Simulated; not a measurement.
# GaAs: relaxing cell and atoms and single point, part 2 of 2

The task, for GaAs: 2 runs in a chain (relaxing cell and atoms and single point).

DFT r2SCAN, scalar-relativistic, plane waves, PAW, and further levels as typed in the inputs. Earlier steps stand in the parts before.

## (3) Single point: HSE06 with spin-orbit coupling, mesh 4×4×3

It takes the final geometry of step 2.

input.yaml

```yaml
crystal:
  lattice:
    - [3.9938144066, 0.0, 0.0]
    - [-1.9969072033, 3.4587447341, 0.0]
    - [0.0, 0.0, 6.5866335083]
  atoms:
    - { symbol: Ga, position: [0.3333333333, 0.6666666667, 0.0005659079] }
    - { symbol: Ga, position: [0.6666666667, 0.3333333333, 0.5005659079] }
    - { symbol: As, position: [0.3333333333, 0.6666666667, 0.3744340921] }
    - { symbol: As, position: [0.6666666667, 0.3333333333, 0.8744340921] }
scf:
  occupations: { method: gaussian, width: 0.01 }
  n_extra_bands: 10
output:
  eigenvalues: true
  eigenstates:
    kpoints:
      - [0, 0, 0]
      - [0.5, 0, 0]
      - [0, 0, 0.5]
      - [0.5, 0, 0.5]
      - [0.3333333333333, 0.3333333333333, 0]
      - [0.3333333333333, 0.3333333333333, 0.5]
      - [0.3333, 0, 0]
      - [0.02, 0, 0]
      - [0, 0, 0.04]
      - [0.04, 0, 0]
      - [0, 0, 0.08]
    e_range: [-4, 4]
hamiltonian:
  xc: hse06
  pseudopotentials: { kind: paw_fr }
kpoints:
  mp_grid: { grid: [4, 4, 3] }
magnetization:
  noncollinear: true
  spin_orbit: true
```

Command:

```sh
dft run input.yaml --threads 12 --pin off --max-ram 24576MiB --backend cpu --events-out ev --progress --plain --runs-dir out
```

Log, cut to the lines that bear on the results:

```text
Warning: RAYON_NUM_THREADS=12 ignored (pool sized by the plan → 12); use --threads N
scf.n_extra_bands = 10 over 56 filled bands (N_el = 56.0): the run solves 66 bands
[...]
Pseudopotentials: kind: paw_fr
Pseudopotential: Ga, paw_fr, valence charge 13, recommended cutoff 420 eV (normal), Ga.paw#standard-fr
Pseudopotential: As, paw_fr, valence charge 15, recommended cutoff 420 eV (normal), As.paw#standard-fr
Functional definition: HSE06
[...]
non-collinear run that drives no moment, with spin-orbit: no starting moment large enough to seed its density (crystal.atoms[].spin), no starting occupations that ask for one, no magnetisation constraint and no magnetic field, so the semilocal B_xc is pinned to zero
Crystal: 4 atoms, lattice volume = 90.985 Å³
Basis set: ecut = 420 eV, 1763 PW (Γ)
Bands: 66, of which v1, the nominal top of the filled ones, is band 56 counted from 1 (55 counted from 0)
[...]
SCF iter   5: F=-17280.308780 eV  HF=-17280.308780 eV  |F-HF|=1.08e-8  |Δ(HF+E_count)|=   2.16e-6  Δρ=3.70e-6  dr2=4.78e-8  dr2_m=0.00e0 (ungated)  ethr=3.19e-11  |M|=0.00e0 ∫|m|=0.00e0 μB  |m|>n=0.0e0 m-floor=0.0e0 τ_xc=0.0e0  ⟨swp⟩=4.4  Hψ=1760  notcnv=0  defer=2
[...]
hybrid outer 2: dexx = +5.051e-6 eV, tail = 2.08e-7 eV, Δε = 2.60e-3 eV (about 1.14e-4 eV left of the loop's levels)
NSCF: frozen V_eff on 11 k-points
hybrid SCF converged: 2 outer / 12 inner (+7 warm-up), last move |dexx| = 5.05e-6 eV, tail = 2.08e-7 eV
Magnetization: |M| = 0.0000 μB,  M = (+0.0000, +0.0000, +0.0000) μB
Absolute magnetization: 0.0000 μB (∫|m|)
  site 0: m = (+0.0000, +0.0000, +0.0000) μB, |m| = 0.0000 μB  (R = 1.01 Å)
  site 1: m = (+0.0000, +0.0000, +0.0000) μB, |m| = 0.0000 μB  (R = 1.01 Å)
  site 2: m = (+0.0000, +0.0000, +0.0000) μB, |m| = 0.0000 μB  (R = 1.01 Å)
  site 3: m = (+0.0000, +0.0000, +0.0000) μB, |m| = 0.0000 μB  (R = 1.01 Å)
Free energy (F): -17280.308772 eV
Frozen-core exchange: fock
[...]
E sigma→0 (E₀):  -17280.308772 eV
Fermi energy:    8.553730 eV
[...]
--- Band table (eV; the first three rows and the last of 8) ---
[...]
```

Run time: 1.8 min. Hardware: 12 threads of AMD EPYC 7R13 (Zen 3), shared host; peak memory 2.9 GiB.

## (4) Summary of results

This closing draws on all 2 parts.

```
step                           level  k mesh  volume (Å³/atom)  pressure (GPa)  energy (eV)  gap on the mesh (eV)     time
   2                          r2SCAN   8×8×5             22.75             0.0   -17311.465                   n/a    7.8 s
   3  HSE06 with spin-orbit coupling   4×4×3             22.75             n/a   -17280.309                  1.27  1.8 min
```

Totals of different systems or levels have different zeros; only balanced differences at one level mean anything.

| quantity | value |
| --- | --- |
| relaxed cell, step 2 | a = 3.994 Å, b = 3.994 Å, c = 6.587 Å, α = 90.00°, β = 90.00°, γ = 120.00° |

In words: The rows set the runs side by side; convergence of the settings was not tested in this session.
